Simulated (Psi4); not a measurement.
# USCAN/cc-pVTZ-F12 (density fitting, sweep point 2) run of SiHOF2 (SMILES O[Si](F)F)

What is the vertical ionisation energy of SiHOF2 at USCAN/cc-pVTZ-F12 (density fitting, sweep point 2)? 

The calculation is run with Psi4 1.11.

## Step 1: The system as given

SiHOF2 has 5 atoms, charge 0, and is taken as a doublet. SMILES: `O[Si](F)F`. The shape is that of a PBE0-D4/def2-TZVP optimisation. This is one conformer, not always the lowest.

Bond lengths: O1–Si2 1.627 Å, Si2–F3 1.584 Å, Si2–F4 1.592 Å, O1–H5 0.959 Å. Angles: O1–Si2–F3 105.6°, O1–Si2–F4 111.0°, F3–Si2–F4 107.4°, Si2–O1–H5 118.5°.

## Step 2: The energy at USCAN/cc-pVTZ-F12 (density fitting, sweep point 2)

f2hosi.inp

```
memory 1600 mb

molecule {
  0 2
  O      0.27363234     2.05583305    -0.40459036
  Si    -0.16421720    -0.69126182     0.90442292
  F      2.57399595    -1.76500420     1.45981343
  F     -1.50611172    -2.59138143    -1.00344457
  H     -1.17748835     2.99181440    -0.95620142
  units bohr
  symmetry c1
}

set globals {
  reference uks
  puream true
  scf_type df
  dft_radial_points 99
  dft_spherical_points 590
  maxiter 150
}

energy_value, wavefunction = energy("scan/cc-pVTZ-F12", return_wfn=True)
```

Command:

```console
$ psi4 f2hosi.inp f2hosi.out -n 1
```

f2hosi.out:

```text
[...]
  Running in c1 symmetry.
[...]
  Nuclear repulsion =  177.109287805460980
[...]
  Multiplicity = 2
[...]
  Nalpha       = 21
  Nbeta        = 20
[...]
    Number of basis functions: 239
[...]
   @DF-UKS iter   1:  -564.95004602206325   -2.73731e-01   4.01140e-03 DIIS/ADIIS
[...]
   @DF-UKS iter  10:  -565.23735385500765   -4.26033e-08   3.13756e-07 DIIS
[...]
   @S^2 Observed:                7.521176587E-01
[...]
    Orbital Energies [Eh]
    ---------------------
    Alpha Occupied:
       1A    -65.922179     2A    -24.494865     3A    -24.494168
       4A    -18.986656     5A     -5.282159     6A     -3.627037
       7A     -3.626106     8A     -3.624796     9A     -1.182199
      10A     -1.165023    11A     -1.012974    12A     -0.566277
      13A     -0.503477    14A     -0.471913    15A     -0.441364
      16A     -0.424697    17A     -0.409452    18A     -0.398098
      19A     -0.380700    20A     -0.342530    21A     -0.228439
    Alpha Virtual:
      22A     -0.013907    23A      0.006854    24A      0.017036
      25A      0.044705    26A      0.049478    27A      0.060308
[...]
  @DF-UKS Final Energy:  -565.23735385500765
   => Energetics <=
    Nuclear Repulsion Energy =            177.1092878054609798
    One-Electron Energy =               -1137.2226673789691631
    Two-Electron Energy =                 445.8239228204688516
    DFT Exchange-Correlation Energy =     -50.9478971019683726
    Empirical Dispersion Energy =           0.0000000000000000
    VV10 Nonlocal Energy =                  0.0000000000000000
    Total Energy =                       -565.2373538550076546
[...]
 Multipole Moments:
 ------------------------------------------------------------------------------------
     Multipole            Electronic (a.u.)      Nuclear  (a.u.)        Total (a.u.)
 ------------------------------------------------------------------------------------
 L = 1.  Multiply by 2.5417464519 to convert [e a0] to [Debye]
 Dipole X            :          0.3380891           -1.0073125           -0.6692234
 Dipole Y            :         -2.6490201            3.2666125            0.6175924
 Dipole Z            :          0.5629271           -0.5366228            0.0263044
 Magnitude           :                                                    0.9110281
[...]
```

Run time: 99 s. Hardware: 1 thread of Intel Xeon Platinum 8488C (Sapphire Rapids), shared host; peak memory 1.4 GiB.

## Step 3: The singlet cation, same level

input.dat

```
memory 1600 MB

molecule {
  1 1
  O      0.27363234     2.05583305    -0.40459036
  Si    -0.16421720    -0.69126182     0.90442292
  F      2.57399595    -1.76500420     1.45981343
  F     -1.50611172    -2.59138143    -1.00344457
  H     -1.17748835     2.99181440    -0.95620142
  units bohr
  symmetry c1
}

set {
  basis cc-pVTZ-F12
  puream true
  scf_type df
  dft_radial_points 99
  dft_spherical_points 590
}

e, wfn = energy("scan", return_wfn=True)
```

Command:

```console
$ psi4 -i input.dat -o output.dat -n 1
```

output.dat:

```text
[...]
  Running in c1 symmetry.
[...]
  Nuclear repulsion =  177.109287805460980
[...]
  Multiplicity = 1
[...]
  Nalpha       = 20
  Nbeta        = 20
[...]
    Number of basis functions: 239
[...]
   @DF-RKS iter   1:  -564.60390364649834    7.24110e-02   3.80194e-03 ADIIS/DIIS
[...]
   @DF-RKS iter  10:  -564.87784668099118   -3.30215e-08   3.87552e-07 DIIS
[...]
    Orbital Energies [Eh]
    ---------------------
    Doubly Occupied:
       1A    -66.262979     2A    -24.767662     3A    -24.764128
       4A    -19.267986     5A     -5.616203     6A     -3.963953
       7A     -3.957368     8A     -3.956131     9A     -1.442465
      10A     -1.424264    11A     -1.277566    12A     -0.826777
      13A     -0.760922    14A     -0.727254    15A     -0.695827
      16A     -0.678862    17A     -0.663163    18A     -0.651419
      19A     -0.638462    20A     -0.601079
[...]
  @DF-RKS Final Energy:  -564.87784668099118
   => Energetics <=
    Nuclear Repulsion Energy =            177.1092878054609798
    One-Electron Energy =               -1125.6964764221067981
    Two-Electron Energy =                 434.2796327255501865
    DFT Exchange-Correlation Energy =     -50.5702907898956155
    Empirical Dispersion Energy =           0.0000000000000000
    VV10 Nonlocal Energy =                  0.0000000000000000
    Total Energy =                       -564.8778466809911833
[...]
 Multipole Moments:
 ------------------------------------------------------------------------------------
     Multipole            Electronic (a.u.)      Nuclear  (a.u.)        Total (a.u.)
 ------------------------------------------------------------------------------------
 L = 1.  Multiply by 2.5417464519 to convert [e a0] to [Debye]
 Dipole X            :         -0.3042608           -1.0073125           -1.3115732
 Dipole Y            :         -2.2747110            3.2666125            0.9919016
 Dipole Z            :          1.3579891           -0.5366228            0.8213663
 Magnitude           :                                                    1.8381337
[...]
```

Wall time 59 s (1 thread of Intel Xeon Platinum 8488C (Sapphire Rapids), shared host); peak memory 1.4 GiB.

## Step 4: Summary of results

At USCAN/cc-pVTZ-F12 (density fitting, sweep point 2):

| quantity | value |
| --- | --- |
| doublet SiHOF2: total energy | -565.23735 Eh |
| doublet SiHOF2: dipole moment | 2.32 D |
| doublet SiHOF2: HOMO energy (highest over α and β) | -6.22 eV |
| doublet SiHOF2: LUMO energy (lowest over α and β) | -3.35 eV |
| doublet SiHOF2: ⟨S²⟩ | 0.752 |
| singlet cation: total energy | -564.87785 Eh |
| singlet cation: HOMO energy | -16.36 eV |
| singlet cation: LUMO energy | -12.86 eV |
| singlet cation: HOMO–LUMO gap | 3.50 eV |
| vertical ionisation energy (to the singlet cation) | 9.783 eV |

The vertical ionisation energy comes to 9.78 eV (944 kJ/mol). Only the singlet of the ionised species was computed; a triplet could lie lower.
